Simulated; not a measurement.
# MgCu: a trial structure relaxed

Aim: relax MgCu from this start, CrB type (Cmcm, No. 63), and see where it ends.

Computed with an electronic-structure code (DFT PBE, scalar-relativistic, plane waves, PAW, unless a step's input says otherwise).

### Step 1. The system as given

Symmetry: Cmcm, No. 63, orthorhombic system. Conventional cell: a = 3.624 Å, b = 9.561 Å, c = 3.599 Å, α = 90.00°, β = 90.00°, γ = 90.00°. Mg (site symmetry m2m) has 7 Cu at 2.61 to 2.91 Å as nearest neighbours. Cu (site symmetry m2m) has 2 Cu at 2.04 Å as nearest neighbours.

Structure file:

```cif
data_structure
_symmetry_space_group_name_H-M 'P 1'
_symmetry_Int_Tables_number 1
_cell_length_a 5.1122
_cell_length_b 5.1122
_cell_length_c 3.5990
_cell_angle_alpha 90.000
_cell_angle_beta 90.000
_cell_angle_gamma 138.486
_cell_volume 62.34
loop_
_atom_site_label
_atom_site_type_symbol
_atom_site_fract_x
_atom_site_fract_y
_atom_site_fract_z
_atom_site_occupancy
Mg1 Mg 0.85400 0.14600 0.75000 1
Mg2 Mg 0.14600 0.85400 0.25000 1
Cu1 Cu 0.55000 0.45000 0.75000 1
Cu2 Cu 0.45000 0.55000 0.25000 1
```

### Step 2. Probe: one point at the start

The input, input.yaml:

```yaml
crystal:
  lattice:
    - [1.8117548167, -4.780339567, 0.0]
    - [1.8117548167, 4.780339567, 0.0]
    - [0.0, 0.0, 3.5990264602]
  atoms:
    - { symbol: Mg, position: [0.854, 0.146, 0.75] }
    - { symbol: Mg, position: [0.146, 0.854, 0.25] }
    - { symbol: Cu, position: [0.55, 0.45, 0.75] }
    - { symbol: Cu, position: [0.45, 0.55, 0.25] }
basis:
  ecutwfc: 420
kpoints:
  mp_grid: { grid: [6, 6, 6] }
hamiltonian:
  xc: pbe
scf:
  occupations: { method: gaussian, width: 0.1 }
  lower_state_search: "off"
output:
  forces: true
  stress: true
  eigenvalues: true
```

Run with:

```console
> dft run input.yaml --threads 1 --pin off --max-ram 2560MiB --backend cpu --events-out ev --progress --plain --runs-dir out
```

What it wrote, cut to the lines that bear on the results:

```text
Warning: RAYON_NUM_THREADS=1 ignored (pool sized by the plan → 1); use --threads N
[...]
Pseudopotentials: kind: paw
Pseudopotential: Mg, paw, valence charge 10, recommended cutoff 420 eV (normal), Mg.paw
Pseudopotential: Cu, paw, valence charge 19, recommended cutoff 420 eV (normal), Cu.paw
Functional definition: PBE
[...]
Crystal: 4 atoms, lattice volume = 62.341 Å³
Basis set: ecut = 420 eV, 1205 PW (Γ), exchange–correlation on 72×72×50 points (8 copies of the dense FFT grid, shifted against one another)
Bands: 35, of which v1, the nominal top of the filled ones, is band 29 counted from 1 (28 counted from 0)
Symmetry: 8 space group operations
Space group: Cmcm (ITA 63), of the structure as read, at distance tolerance 4.0e-5 Å
[...]
SCF converged after 8 iterations
Free energy (F): -17096.927468 eV
[...]
E sigma→0 (E₀):  -17096.925812 eV
Entropy (-TS):   -0.003310 eV (-0.828 meV/atom)
Fermi energy:    10.898263 eV
[...]
--- Forces (eV/Å), atoms counted from 1 ---
  atom   1  Mg     0.00000000     0.55484204     0.00000000
  atom   2  Mg     0.00000000    -0.55484204    -0.00000000
  atom   3  Cu     0.00000000    -3.86326586    -0.00000000
  atom   4  Cu     0.00000000     3.86326586     0.00000000
[...]
--- Stress (GPa, compression-positive) ---
        6.216771       0.000000       0.000000
        0.000000      13.015266       0.000000
        0.000000       0.000000      34.252444
  P = ⅓ Tr σ = 17.8282 GPa (178.282 kbar)
--- Band table (eV; the first three rows and the last of 52) ---
[...]
```

Wall time 7 s (1 thread of Intel Xeon Platinum 8259CL at 2.50GHz (Skylake/Cascade Lake), shared host); peak memory 0.44 GiB.

From the probe: pressure 17.8 GPa, largest force 3.86 eV/Å, gap on this mesh none (metal). Stress or forces are large, so a loose relaxation on a coarse mesh comes first.

(Continued in part 2 of 4.)
